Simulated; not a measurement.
# BP: an axial (c/a) deformation path

The task here is to estimate one member of a computed series from the others.

Method: DFT PBEsol, scalar-relativistic, plane waves, PAW.

**The structure to begin with**

Symmetry: P6_3mc, No. 186, hexagonal system. The conventional cell has a = 3.188 Å, b = 3.188 Å, c = 5.290 Å, α = 90.00°, β = 90.00°, γ = 120.00°. B (site symmetry 3m) has 4 P at 1.96 to 1.98 Å as nearest neighbours. Around P (site symmetry 3m) lie 4 B at 1.96 to 1.98 Å.

As a file:

```
B P
1.0
     3.18832    0.00000    0.00000
    -1.59416    2.76116    0.00000
     0.00000    0.00000    5.29007
B P
2 2
Direct
  0.66667 0.33333 0.50041
  0.33333 0.66667 0.00041
  0.66667 0.33333 0.87459
  0.33333 0.66667 0.37459
```

The structure comes from the Materials Project (structure only).

The first run:

File input.yaml:

```yaml
crystal:
  lattice:
    - [3.1883156361, 0.0, 0.0]
    - [-1.5941578181, 2.7611623362, 0.0]
    - [0.0, 0.0, 5.29007353]
  atoms:
    - { symbol: B, position: [0.66666667, 0.33333333, 0.50040734] }
    - { symbol: B, position: [0.33333333, 0.66666667, 0.00040734] }
    - { symbol: P, position: [0.66666667, 0.33333333, 0.87459266] }
    - { symbol: P, position: [0.33333333, 0.66666667, 0.37459266] }
basis:
  ecutwfc: 420
kpoints:
  mp_grid: { grid: [6, 6, 4] }
hamiltonian:
  xc: pbesol
scf:
  occupations: { method: gaussian, width: 0.1 }
output:
  forces: true
  stress: true
  eigenvalues: true
```

Among the steps run: A first look at the start; The undisturbed cell; ρ = 0.850; Point ρ = 1.200; Point ρ = 0.920; Point ρ = 1.100; At ρ = 0.960; ρ = 1.050; ρ = 0.800; Point ρ = 1.300.

One of the session's tables, all rows but one given; the rest of the session is left out.

It belongs to the step «The scan collected». 

```
    ρ  ΔE (meV/atom)  pressure (GPa)  gap on the mesh (eV)
0.800          647.3            13.2                  0.00
0.850          330.7             6.3                  0.00
0.920           81.8             0.6                  0.41
0.960              ?               ?                     ?
1.000            0.0            -1.4                  0.87
1.050           25.7            -0.9                  0.83
1.100           94.1             0.5                  0.76
1.200          320.6             5.5                  0.00
1.300          605.9            11.9                  0.00
```

**Question.** Estimate the row for ρ = 0.960.

Worked estimate for «ΔE (meV/atom)». A straight line through the neighbours (0.920, 81.8) and (1.000, 0.0) gives 81.8 + (0.0 − 81.8) × (0.960 − 0.920) / (1.000 − 0.920) = 40.9; a parabola fitted to 4 rows on both sides gives 16.4.

As computed: ΔE (meV/atom): 18.8; pressure (GPa): -0.9; gap on the mesh (eV): 0.76. In «ΔE (meV/atom)» the line misses by +22.1 and the parabola by -2.4.

Where the gap reads zero, the mesh chosen for the insulator is on the coarse side.

Run times: 10 of the runs behind this (PBEsol single point; inputs of 4 atoms) needed 0.42 to 4.2 s of wall time each (median 3.9 s), on 1 to 4 threads of Arm Neoverse V2 (where recorded). Some hosts were shared, so the times are rough. The program was a development build.
